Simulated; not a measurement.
**SnP5: one candidate of a structure search**

The task: take a trial cell of SnP5 to zero force and stress.

Computed with an electronic-structure code (DFT PBE, scalar-relativistic, plane waves, PAW, unless a step's input says otherwise).

## (1) Starting point

The structure is tetragonal, space group P4/mmm (No. 123). Conventional cell: a = 3.858 Å, b = 3.858 Å, c = 8.419 Å, α = 90.00°, β = 90.00°, γ = 90.00°. Around Sn (site symmetry 4/mmm) lie 4 P at 2.73 Å. Around P (site symmetry 4mm) lie 5 P at 2.13 to 2.20 Å. Around P (site symmetry 4/mmm) lie 4 Sn at 2.73 Å. P (site symmetry mmm) has 4 P at 2.20 Å in its first shell of neighbours.

Structure file:

```cif
data_structure
_symmetry_space_group_name_H-M 'P4/mmm'
_symmetry_Int_Tables_number 123
_cell_length_a 3.8579
_cell_length_b 3.8579
_cell_length_c 8.4187
_cell_angle_alpha 90.000
_cell_angle_beta 90.000
_cell_angle_gamma 90.000
_cell_volume 125.30
loop_
_atom_site_label
_atom_site_type_symbol
_atom_site_symmetry_multiplicity
_atom_site_Wyckoff_symbol
_atom_site_fract_x
_atom_site_fract_y
_atom_site_fract_z
_atom_site_occupancy
Sn1 Sn 1 b 0.00000 0.00000 0.50000 1
P1 P 2 h 0.50000 0.50000 0.87339 1
P2 P 1 d 0.50000 0.50000 0.50000 1
P3 P 2 f 0.00000 0.50000 0.00000 1
```

The cell is invented: random cell by space group and Wyckoff sites (P4/mmm, No. 123). The dimensions are guesses.

## (2) A first look at the guess

The input, input.yaml:

```yaml
crystal:
  lattice:
    - [3.85785271, 0.0, 0.0]
    - [0.0, 3.85785271, 0.0]
    - [0.0, 0.0, 8.41868317]
  atoms:
    - { symbol: Sn, position: [0.0, 0.0, 0.5] }
    - { symbol: P, position: [0.5, 0.5, 0.87338599] }
    - { symbol: P, position: [0.5, 0.5, 0.12661401] }
    - { symbol: P, position: [0.5, 0.5, 0.5] }
    - { symbol: P, position: [0.0, 0.5, 0.0] }
    - { symbol: P, position: [0.5, 0.0, 0.0] }
basis:
  ecutwfc: 420
kpoints:
  mp_grid: { grid: [4, 4, 2] }
hamiltonian:
  xc: pbe
scf:
  occupations: { method: gaussian, width: 0.1 }
  lower_state_search: "off"
output:
  forces: true
  stress: true
  eigenvalues: true
```

The run is started by

```bash
dft run input.yaml --threads 1 --pin off --max-ram 2560MiB --backend cpu --events-out ev --progress --plain --runs-dir out
```

Standard output, cut to the lines that bear on the results:

```text
[...]
SCF converged after 9 iterations
Free energy (F): -9798.109575 eV
[...]
E sigma→0 (E₀):  -9798.091237 eV
Entropy (-TS):   -0.036675 eV (-6.113 meV/atom)
Fermi energy:    7.753262 eV
[...]
--- Forces (eV/Å), atoms counted from 1 ---
  atom   1  Sn    -0.00000000     0.00000000     0.00000000
  atom   2  P     -0.00000000     0.00000000    -3.96542476
  atom   3  P     -0.00000000     0.00000000     3.96542476
  atom   4  P      0.00000000    -0.00000000     0.00000000
  atom   5  P      0.00000000     0.00000000     0.00000000
  atom   6  P     -0.00000000     0.00000000     0.00000000
[...]
--- Stress (GPa, compression-positive) ---
       13.768634       0.000000       0.000000
        0.000000      13.768634       0.000000
        0.000000       0.000000      10.393934
  P = ⅓ Tr σ = 12.6437 GPa (126.437 kbar)
--- Band table (eV; the first three rows and the last of 12) ---
  k-point 0: bands = ["-13.9498", "-13.8803", "-13.8803", "-13.8668", "-13.8536", "-10.2863", "-4.0823", "-3.0506", "-0.7308", "-0.7308", "-0.5013", "2.1080", "3.1361", "4.3280", "4.4675", "5.4073", "5.4073", "6.2702", "6.2702", "6.6893", "8.4514", "9.1478", "9.1478", "11.0820", [...]
[...]
```

Run time: 6.1 s. Hardware: 1 thread of Intel Xeon at 2.50GHz (Skylake/Cascade Lake), shared host; peak memory 0.38 GiB.

Read-out: pressure 12.6 GPa, largest force 3.97 eV/Å, gap on this mesh none (metal). A guess like this is first relaxed loosely on the coarse mesh.

## (3) A loose first relaxation

Edit input.yaml of step 2 so:

```diff
@@ -25 +25,6 @@
   eigenvalues: true
+relax:
+  adjacent_minimum: "off"
+  f_tol: 0.04
+  max_steps: 70
+  cell: { stress_tol: 0.4 }
```

The run is started by

```bash
dft run input.yaml --threads 1 --pin off --max-ram 2560MiB --backend cpu --events-out ev --progress --plain --runs-dir out
```

Standard output:

```text
Warning: RAYON_NUM_THREADS=1 ignored (pool sized by the plan → 1); use --threads N
Engine: dft, x86_64-unknown-linux-gnu
Pseudopotentials: kind: paw
Pseudopotential: Sn, paw, valence charge 14, recommended cutoff 420 eV (normal), Sn.paw
Pseudopotential: P, paw, valence charge 5, recommended cutoff 420 eV (normal), P.paw
Functional definition: PBE
  parameter kappa = 0.804
  parameter beta = 0.06672455060314922
  exchange = pbe_x(kappa = kappa, mu = beta*pi^2/3)
  correlation = pbe_c(beta = beta)
Crystal: 6 atoms, lattice volume = 125.295 Å³
Basis set: ecut = 420 eV, 2445 PW (Γ), exchange–correlation on 54×54×120 points (8 copies of the dense FFT grid, shifted against one another)
Bands: 26, of which v1, the nominal top of the filled ones, is band 20 counted from 1 (19 counted from 0)
Symmetry: 16 space group operations
Space group: P4/mmm (ITA 123), of the structure as read, at distance tolerance 5.0e-5 Å
k-points: 12 of 32
Non-local potential: Sn, projectors of the file, l = 0: 2, l = 1: 2, l = 2: 2, l = 3: 2
Non-local potential: P, projectors of the file, l = 0: 2, l = 1: 2, l = 2: 2
PAW form: soft (Blöchl's): semilocal exchange-correlation on the pseudo side does not see the compensation charge
PAW one-centre angular grid: Sn, 590 points (default); XC on 64 Gauss nodes
PAW one-centre angular grid: P, 110 points (default); XC on 64 Gauss nodes
Initial density: superposition of atomic densities (neutral atoms: chi_scale 0, normalization atom), corrected by the library's trained network
Initial wavefunctions: pseudopotential atomic-orbital guess
Functional: x = pbe(κ = 0.804, μ = 0.2195149727645171), c = pbe(β = 0.06672455060314922)
SCF iter   1: F=—  HF=-9798.194734 eV  |F-HF|=—  |Δ(HF+E_count)|=         —  Δρ=1.16e-2  dr2=1.85e0  ethr=1.77e-3  ⟨swp⟩=8.9  Hψ=1905  notcnv=0
preconditioner: auto → Kerker (q_TF=auto, 2.246 Å⁻¹)  [metal: Δε(μ)=0.039 eV  Ē_g=8.816 eV  σ=0.100 eV  W_gap=0.21  n_scr=26 (ndim 8)  ℏωp=17.8 eV  f_vac=0.002  D(μ)=5.09/eV (n_scr^D=38)]
SCF iter   2: F=—  HF=-9798.120647 eV  |F-HF|=—  |Δ(HF+E_count)|=   7.41e-2  Δρ=4.26e-3  dr2=2.17e-1  ethr=1.77e-3  ⟨swp⟩=1.0  Hψ=408  notcnv=0
SCF iter   3: F=—  HF=-9798.110616 eV  |F-HF|=—  |Δ(HF+E_count)|=   1.00e-2  Δρ=1.77e-3  dr2=9.63e-3  ethr=5.57e-4  ⟨swp⟩=1.2  Hψ=298  notcnv=0  defer=3
SCF iter   4: F=—  HF=-9798.109502 eV  |F-HF|=—  |Δ(HF+E_count)|=   1.11e-3  Δρ=3.45e-4  dr2=3.75e-4  ethr=2.47e-5  ⟨swp⟩=2.2  Hψ=472  notcnv=0  defer=3
SCF iter   5: F=—  HF=-9798.109542 eV  |F-HF|=—  |Δ(HF+E_count)|=   4.05e-5  Δρ=1.39e-4  dr2=3.49e-5  ethr=9.62e-7  ⟨swp⟩=2.4  Hψ=488  notcnv=0  defer=3
SCF iter   6: F=—  HF=-9798.109572 eV  |F-HF|=—  |Δ(HF+E_count)|=   2.93e-5  Δρ=4.46e-5  dr2=6.61e-6  ethr=8.94e-8  ⟨swp⟩=2.0  Hψ=447  notcnv=0  defer=4
SCF iter   7: F=—  HF=-9798.109575 eV  |F-HF|=—  |Δ(HF+E_count)|=   2.75e-6  Δρ=1.49e-5  dr2=7.04e-7  ethr=1.69e-8  ⟨swp⟩=2.4  Hψ=454  notcnv=0  defer=4
SCF iter   8: F=—  HF=-9798.109575 eV  |F-HF|=—  |Δ(HF+E_count)|=   4.76e-7  Δρ=5.72e-6  dr2=1.45e-7  ethr=2.56e-10  ⟨swp⟩=12.0  Hψ=1747  notcnv=0
SCF iter   9: F=-9798.109575 eV  HF=-9798.109575 eV  |F-HF|=9.77e-9  |Δ(HF+E_count)|=   4.64e-8  Δρ=1.86e-6  dr2=2.11e-8  ethr=2.56e-10  ⟨swp⟩=4.8  Hψ=1009  notcnv=0
SCF 1 converged in 9 iterations: F = -9798.109575 eV  dr2 = 2.11e-8
relax step   1: F+E_penalty+E_count = -9798.10957503 eV  Δ(F+E_penalty+E_count) = +0.000e0 eV  max|allowed force component| = 3.965e0 eV/Å  Δτ_max = 0.0000 Å  P = +12.644 GPa  Ω = 125.295 Å³  (9 SCF iters, dr2 threshold 1.00e-7 eV, accepted)
Crystal: 6 atoms, lattice volume = 131.919 Å³
Basis set: ecut = 420 eV, 2587 PW (Γ), exchange–correlation on 54×54×120 points (8 copies of the dense FFT grid, shifted against one another)
Initial density: handed on by an earlier stage of this run
Initial wavefunctions: those handed on with the density
iter 1 solved again at ethr=3.32e-4 eV; its pass at ethr=3.10e-3 eV (dr2=1.29e-1 eV) is discarded
SCF iter   1: F=—  HF=-9798.876855 eV  |F-HF|=—  |Δ(HF+E_count)|=         —  Δρ=6.94e-3  dr2=1.32e-1  ethr=3.32e-4  ⟨swp⟩=1.9  Hψ=2023  notcnv=0
preconditioner: auto → Resta (q_TF=auto, 2.227 Å⁻¹)  ε∞=5.3  [insulator: Δε(μ)=0.118 eV  Ē_g=8.401 eV  σ=0.100 eV  W_gap=0.56  n_scr=24 (ndim 8)  ℏωp=17.4 eV  f_vac=0.004  D(μ)=5.58/eV (n_scr^D=54)  ε∞_Penn≈5.3]
SCF iter   2: F=—  HF=-9798.846707 eV  |F-HF|=—  |Δ(HF+E_count)|=   3.01e-2  Δρ=3.46e-3  dr2=2.94e-2  ethr=3.32e-4  ⟨swp⟩=1.8  Hψ=342  notcnv=0
SCF iter   3: F=—  HF=-9798.839682 eV  |F-HF|=—  |Δ(HF+E_count)|=   7.02e-3  Δρ=7.07e-4  dr2=8.71e-4  ethr=7.55e-5  ⟨swp⟩=2.1  Hψ=486  notcnv=0
SCF iter   4: F=—  HF=-9798.839887 eV  |F-HF|=—  |Δ(HF+E_count)|=   2.04e-4  Δρ=2.26e-4  dr2=1.66e-4  ethr=2.23e-6  ⟨swp⟩=2.8  Hψ=538  notcnv=0
SCF iter   5: F=—  HF=-9798.839903 eV  |F-HF|=—  |Δ(HF+E_count)|=   1.62e-5  Δρ=5.04e-5  dr2=5.72e-6  ethr=4.25e-7  ⟨swp⟩=2.1  Hψ=478  notcnv=0
SCF iter   6: F=—  HF=-9798.839908 eV  |F-HF|=—  |Δ(HF+E_count)|=   5.64e-6  Δρ=2.37e-5  dr2=2.11e-6  ethr=1.54e-9  ⟨swp⟩=9.7  Hψ=1745  notcnv=0
SCF iter   7: F=-9798.839909 eV  HF=-9798.839909 eV  |F-HF|=2.27e-9  |Δ(HF+E_count)|=   2.37e-7  Δρ=5.88e-6  dr2=1.20e-7  ethr=1.54e-9  ⟨swp⟩=3.2  Hψ=1281  notcnv=0
SCF 2 converged in 7 iterations: F = -9798.839909 eV  dr2 = 1.20e-7
relax step   2: F+E_penalty+E_count = -9798.83990863 eV  Δ(F+E_penalty+E_count) = -7.303e-1 eV  max|allowed force component| = 2.340e0 eV/Å  Δτ_max = 0.0488 Å  P = +5.414 GPa  Ω = 131.919 Å³  energy of the carried Pulay correction = -1.215e-3 eV  (7 SCF iters, dr2 threshold 6.00e-7 eV, accepted)
Crystal: 6 atoms, lattice volume = 131.395 Å³
Basis set: ecut = 420 eV, 2547 PW (Γ), exchange–correlation on 54×54×120 points (8 copies of the dense FFT grid, shifted against one another)
iter 1 solved again at ethr=2.79e-4 eV; its pass at ethr=3.10e-3 eV (dr2=1.09e-1 eV) is discarded
SCF iter   1: F=—  HF=-9799.405808 eV  |F-HF|=—  |Δ(HF+E_count)|=         —  Δρ=6.98e-3  dr2=1.08e-1  ethr=2.79e-4  ⟨swp⟩=1.3  Hψ=2140  notcnv=0
preconditioner: auto → Resta (q_TF=auto, 2.228 Å⁻¹)  ε∞=5.5  [insulator: Δε(μ)=0.145 eV  Ē_g=8.180 eV  σ=0.100 eV  W_gap=0.55  n_scr=28 (ndim 8)  ℏωp=17.4 eV  f_vac=0.000  D(μ)=5.95/eV (n_scr^D=54)  ε∞_Penn≈5.5]
SCF iter   2: F=—  HF=-9799.384781 eV  |F-HF|=—  |Δ(HF+E_count)|=   2.10e-2  Δρ=3.72e-3  dr2=2.65e-2  ethr=2.77e-4  ⟨swp⟩=1.7  Hψ=333  notcnv=0
SCF iter   3: F=—  HF=-9799.378622 eV  |F-HF|=—  |Δ(HF+E_count)|=   6.16e-3  Δρ=5.62e-4  dr2=4.78e-4  ethr=6.81e-5  ⟨swp⟩=2.2  Hψ=480  notcnv=0
SCF iter   4: F=—  HF=-9799.378704 eV  |F-HF|=—  |Δ(HF+E_count)|=   8.20e-5  Δρ=1.97e-4  dr2=8.11e-5  ethr=1.23e-6  ⟨swp⟩=2.3  Hψ=562  notcnv=0
SCF iter   5: F=—  HF=-9799.378753 eV  |F-HF|=—  |Δ(HF+E_count)|=   4.85e-5  Δρ=5.37e-5  dr2=5.47e-6  ethr=2.08e-7  ⟨swp⟩=2.6  Hψ=553  notcnv=0
SCF iter   6: F=-9799.378758 eV  HF=-9799.378758 eV  |F-HF|=2.80e-7  |Δ(HF+E_count)|=   5.65e-6  Δρ=1.62e-5  dr2=4.46e-7  ethr=1.54e-9  ⟨swp⟩=9.0  Hψ=1639  notcnv=0
the search or the solves at the SCF's close seem to have found levels that the self-consistency loop had missed (the run counts 2). By its estimate they hold under 1e-12 electrons; where the run keeps them, the occupations were computed again with them
SCF 3 converged in 6 iterations: F = -9799.378758 eV  dr2 = 4.46e-7
relax step   3: F+E_penalty+E_count = -9799.37875846 eV  Δ(F+E_penalty+E_count) = -5.388e-1 eV  max|allowed force component| = 1.297e0 eV/Å  Δτ_max = 0.1206 Å  P = +0.136 GPa  Ω = 131.395 Å³  energy of the carried Pulay correction = -1.121e-3 eV  (6 SCF iters, dr2 threshold 6.00e-7 eV, accepted)
[... 13 lines left out ...]
relax step   4: F+E_penalty+E_count = -9799.86944841 eV  Δ(F+E_penalty+E_count) = -4.907e-1 eV  max|allowed force component| = 5.520e-1 eV/Å  Δτ_max = 0.1064 Å  P = -1.706 GPa  Ω = 127.874 Å³  energy of the carried Pulay correction = -4.805e-4 eV  (7 SCF iters, dr2 threshold 6.00e-7 eV, accepted)
[... 11 lines left out ...]
relax step   5: F+E_penalty+E_count = -9800.04526258 eV  Δ(F+E_penalty+E_count) = -1.758e-1 eV  max|allowed force component| = 3.567e-1 eV/Å  Δτ_max = 0.0957 Å  P = -1.253 GPa  Ω = 122.749 Å³  energy of the carried Pulay correction = +4.844e-4 eV  (6 SCF iters, dr2 threshold 6.00e-7 eV, accepted)
[... 12 lines left out ...]
relax step   6: F+E_penalty+E_count = -9800.05301167 eV  Δ(F+E_penalty+E_count) = -7.749e-3 eV  max|allowed force component| = 8.209e-3 eV/Å  Δτ_max = 0.0057 Å  P = +1.354 GPa  Ω = 117.755 Å³  energy of the carried Pulay correction = +1.464e-3 eV  (7 SCF iters, dr2 threshold 6.00e-7 eV, accepted)
[... 11 lines left out ...]
relax step   7: F+E_penalty+E_count = -9800.06661732 eV  Δ(F+E_penalty+E_count) = -1.361e-2 eV  max|allowed force component| = 4.233e-2 eV/Å  Δτ_max = 0.0106 Å  P = -0.376 GPa  Ω = 121.189 Å³  energy of the carried Pulay correction = +7.860e-4 eV  (6 SCF iters, dr2 threshold 6.00e-7 eV, accepted)
[... 13 lines left out ...]
relax step   8: F+E_penalty+E_count = -9800.06805641 eV  Δ(F+E_penalty+E_count) = -1.439e-3 eV  max|allowed force component| = 2.879e-2 eV/Å  Δτ_max = 0.0027 Å  P = +0.059 GPa  Ω = 120.453 Å³  energy of the carried Pulay correction = +9.296e-4 eV  (6 SCF iters, dr2 threshold 6.00e-7 eV, accepted)
Basis set: ecut = 420 eV, 2359 PW (Γ), exchange–correlation on 60×60×96 points (8 copies of the dense FFT grid, shifted against one another)
Initial wavefunctions: pseudopotential atomic-orbital guess (no wavefunctions were taken with the density)
iter 1 solved again at ethr=2.94e-7 eV; its pass at ethr=3.10e-3 eV (dr2=1.15e-4 eV) is discarded
SCF iter   1: F=—  HF=-9800.071456 eV  |F-HF|=—  |Δ(HF+E_count)|=         —  Δρ=1.36e-4  dr2=2.34e-6  ethr=2.94e-7  ⟨swp⟩=4.8  Hψ=2799  notcnv=0
preconditioner: auto → Resta (q_TF=auto, 2.261 Å⁻¹)  ε∞=5.7  [insulator: Δε(μ)=0.108 eV  Ē_g=8.419 eV  σ=0.100 eV  W_gap=0.55  n_scr=20 (ndim 8)  ℏωp=18.2 eV  f_vac=0.000  D(μ)=3.61/eV (n_scr^D=20)  ε∞_Penn≈5.7]
SCF iter   2: F=—  HF=-9800.071455 eV  |F-HF|=—  |Δ(HF+E_count)|=   8.24e-7  Δρ=7.26e-5  dr2=6.60e-7  ethr=6.01e-9  ⟨swp⟩=2.7  Hψ=522  notcnv=0
iter 3 did not close the SCF: its close was put off for the readings that it lacked (scf_convergence_deferred on its scf_iter line)
SCF iter   3: F=-9800.071460 eV  HF=-9800.071460 eV  |F-HF|=1.90e-9  |Δ(HF+E_count)|=   5.33e-6  Δρ=1.99e-6  dr2=1.29e-9  ethr=1.69e-9  ⟨swp⟩=2.0  Hψ=492  notcnv=0
iter 4 did not close the SCF: its close was put off for the readings that it lacked (scf_convergence_deferred on its scf_iter line)
SCF iter   4: F=-9800.071460 eV  HF=-9800.071460 eV  |F-HF|=7.82e-11  |Δ(HF+E_count)|=   1.43e-9  Δρ=5.90e-7  dr2=2.08e-10  ethr=3.30e-12  ⟨swp⟩=2.8  Hψ=575  notcnv=0
iter 5 did not close the SCF: its close was put off for the readings that it lacked (scf_convergence_deferred on its scf_iter line)
SCF iter   5: F=-9800.071460 eV  HF=-9800.071460 eV  |F-HF|=1.27e-11  |Δ(HF+E_count)|=  1.24e-10  Δρ=8.56e-8  dr2=6.98e-12  ethr=1.00e-12  ⟨swp⟩=2.4  Hψ=435  notcnv=0
SCF iter   6: F=-9800.071460 eV  HF=-9800.071460 eV  |F-HF|=5.46e-12  |Δ(HF+E_count)|=  7.28e-12  Δρ=1.85e-8  dr2=5.37e-13  ethr=1.00e-12  ⟨swp⟩=4.5  Hψ=1062  notcnv=0
SCF 9 converged in 6 iterations: F = -9800.071460 eV  dr2 = 5.37e-13
relax step   9: F+E_penalty+E_count = -9800.07146013 eV  Δ(F+E_penalty+E_count) = -3.404e-3 eV  max|allowed force component| = 2.854e-2 eV/Å  Δτ_max = 0.0000 Å  P = +0.103 GPa  Ω = 120.453 Å³  stress off target by 3.43e-1 GPa  SCF on the basis re-selected at this cell (its energy is not comparable with the rows above)  (6 SCF iters)
basis re-selected at this cell: Δ(F+E_penalty+E_count) = -3.404e-3 eV, ΔP = +0.044 GPa vs the last step (what re-selecting the basis moved, of the pressure what is left beyond the Pulay correction that the steps carried, after the strain that the cell walked since its last selection, with what the two solves' SCF thresholds leave and, on support functions, any second-order correction that the steps lacked; it is no measure of the basis error at this ecutwfc). The dense FFT grid was sized anew with the basis: this SCF ran on 30×30×48 points, the steps before it on 27×27×60, so part of this shift can come from that change (see relax.cell in the input reference). This SCF's stress stands 3.43e-1 GPa from its target on what of the cell is left free (relax.cell.stress_tol is 4.00e-1 GPa) and its largest allowed force component is 2.85e-2 eV/Å (relax.f_tol is 4.00e-2 eV/Å): within both
SCF converged after 6 iterations
Free energy (F): -9800.071460 eV
Harris-Foulkes:  -9800.071460 eV  (|F-HF|=5.46e-12)
Internal energy: -9800.053431 eV  (E = F + TS)
E sigma→0 (E₀):  -9800.062445 eV
Entropy (-TS):   -0.018029 eV (-3.005 meV/atom)
Fermi energy:    8.266603 eV
--- Per-component energies (eV) ---
  E_band       = -70.090255
  E_kinetic    = 536.234085
  E_local      = -1389.108611  (includes V_loc(G=0)·N_el)
  E_nonlocal   = 134.995450
  E_hartree    = 718.195407
  E_xc         = -689.448684
  E_vxc        = -399.236138  (∫ρ·V_xc dr)
  E_paw        = -6980.549048  (= ΣΔE_a)
  E_vpaw       = -389.365884  (= ΣTr[D̂ρ^β])
  E_aug_tail   = 0.000018  (compensation charges beyond the density's cutoff)
  E_ewald      = -2130.372049
  E_smearing   = -0.018029  (= −TS)
  E_closure    = 0.000000  (closes the sum)
  Σ components = -9800.071460   (vs F -9800.071460, Δ=0.00e0)
--- Forces (eV/Å), atoms counted from 1 ---
  atom   1  Sn    -0.00000000    -0.00000000     0.00000000
  atom   2  P      0.00000000     0.00000000    -0.02854066
  atom   3  P      0.00000000     0.00000000     0.02854066
  atom   4  P      0.00000000     0.00000000     0.00000000
  atom   5  P      0.00000000     0.00000000     0.00000000
  atom   6  P     -0.00000000     0.00000000     0.00000000
  max |Σ_I F_I| component: 9.86e-31 eV/Å
--- Stress (GPa, compression-positive) ---
       -0.016996       0.000000       0.000000
        0.000000      -0.016996       0.000000
        0.000000       0.000000       0.343352
  P = ⅓ Tr σ = 0.1031 GPa (1.031 kbar)
--- Band table (eV; the first three rows and the last of 12) ---
  k-point 0: bands = ["-13.3556", "-13.3221", "-13.3221", "-13.2835", "-13.2734", "-7.6889", "-3.6221", "-2.7403", "-0.0273", "1.3217", "1.3217", "2.0297", "3.8974", "4.3899", "5.6346", "5.7462", "5.7462", "6.5806", "6.5806", "7.2674", "8.1521", "9.3312", "9.3312", "11.9339", "12.4217", "12.7414"]
  k-point 1: bands = ["-13.3556", "-13.3221", "-13.3221", "-13.2835", "-13.2734", "-7.6321", "-4.4683", "-0.6390", "-0.0261", "0.4715", "1.3539", "1.3539", "3.2079", "3.3661", "5.0693", "5.0693", "7.2066", "7.8365", "7.8365", "8.8003", "9.2992", "9.2992", "9.4821", "10.9722", "11.7476", "11.7476"]
  k-point 2: bands = ["-13.3512", "-13.3252", "-13.3217", "-13.2783", "-13.2756", "-7.3288", "-3.3194", "-2.5105", "-2.1781", "1.1674", "1.5709", "2.1077", "3.9369", "4.8443", "4.8520", "6.2249", "6.4045", "6.7155", "7.2337", "7.6037", "8.0489", "8.4189", "10.2223", "11.4922", "11.5567", "11.8176"]
  k-point 11: bands = ["-13.3392", "-13.3272", "-13.3272", "-13.3009", "-13.2524", "-5.6347", "-3.3526", "-3.2428", "-3.2428", "0.8756", "1.6234", "2.0663", "2.5635", "2.5635", "3.0396", "4.9331", "4.9331", "8.8418", "8.8418", "9.5013", "9.5640", "10.9121", "11.6897", "11.6978", "12.2369", "12.7023"]
--- Relaxed structure (8 steps of the walk, 8 accepted, 1 SCFs on fresh bases) ---
  F+E_penalty+E_count = -9800.07146013 eV   max|allowed force component| = 2.854e-2 eV/Å   (the final SCF, on the basis selected at the relaxed cell)
  cell:  # Å, volume = 120.4530 Å³
    - [4.113799064153005, -1.1855373407800754e-33, 0.0]
    - [5.962487212925233e-34, 4.113799064153005, 0.0]
    - [0.0, 0.0, 7.117566350364331]
  atoms:
    - { symbol: Sn, position: [8.211833196815068e-34, -1.8839504126232307e-34, 0.5] }
    - { symbol: P, position: [0.5, 0.5, 0.8315101818815935] }
    - { symbol: P, position: [0.5, 0.5, 0.16848981811840652] }
    - { symbol: P, position: [0.5, 0.5, 0.5] }
    - { symbol: P, position: [-2.0435003578585874e-33, 0.5, 0.0] }
    - { symbol: P, position: [0.5, -2.7322399971909235e-34, 0.0] }
```

It took 59 s on 1 thread of Intel Xeon at 2.50GHz (Skylake/Cascade Lake), shared host; peak memory 0.4 GiB.

Relaxation path:

```
step  energy from step 1 (eV/cell)  largest force component (eV/Å)  pressure (GPa)  volume (Å³)
   1                        0.0000                          3.9654           12.64       125.30
   2                       -0.7303                          2.3395            5.41       131.92
   3                       -1.2692                          1.2974            0.14       131.39
   4                       -1.7599                          0.5520           -1.71       127.87
   5                       -1.9357                          0.3567           -1.25       122.75
   6                       -1.9434                          0.0082            1.35       117.76
   7                       -1.9570                          0.0423           -0.38       121.19
   8                       -1.9585                          0.0288            0.06       120.45
   9                       -1.9619                          0.0285            0.10       120.45
```

Step 1 is the start. Step 9 repeats the geometry before it on a plane-wave basis chosen anew for that cell, so its energy need not be comparable with the rows above.

|  | before | after | change |
| --- | --- | --- | --- |
| a (Å) | 3.858 | 4.114 | +6.6 % |
| b (Å) | 3.858 | 4.114 | +6.6 % |
| c (Å) | 8.419 | 7.118 | -15.5 % |
| volume (Å³/atom) | 20.88 | 20.08 | -3.9 % |
| shortest distance (Å) | 2.132 | 2.360 | +10.7 % |
| space group (0.01 Å) | P4/mmm | P4/mmm | same |

Forces and stress were held to the start's 16 operations: a distortion of lower symmetry was not tested.

(Part 1 of 2 ends here.)
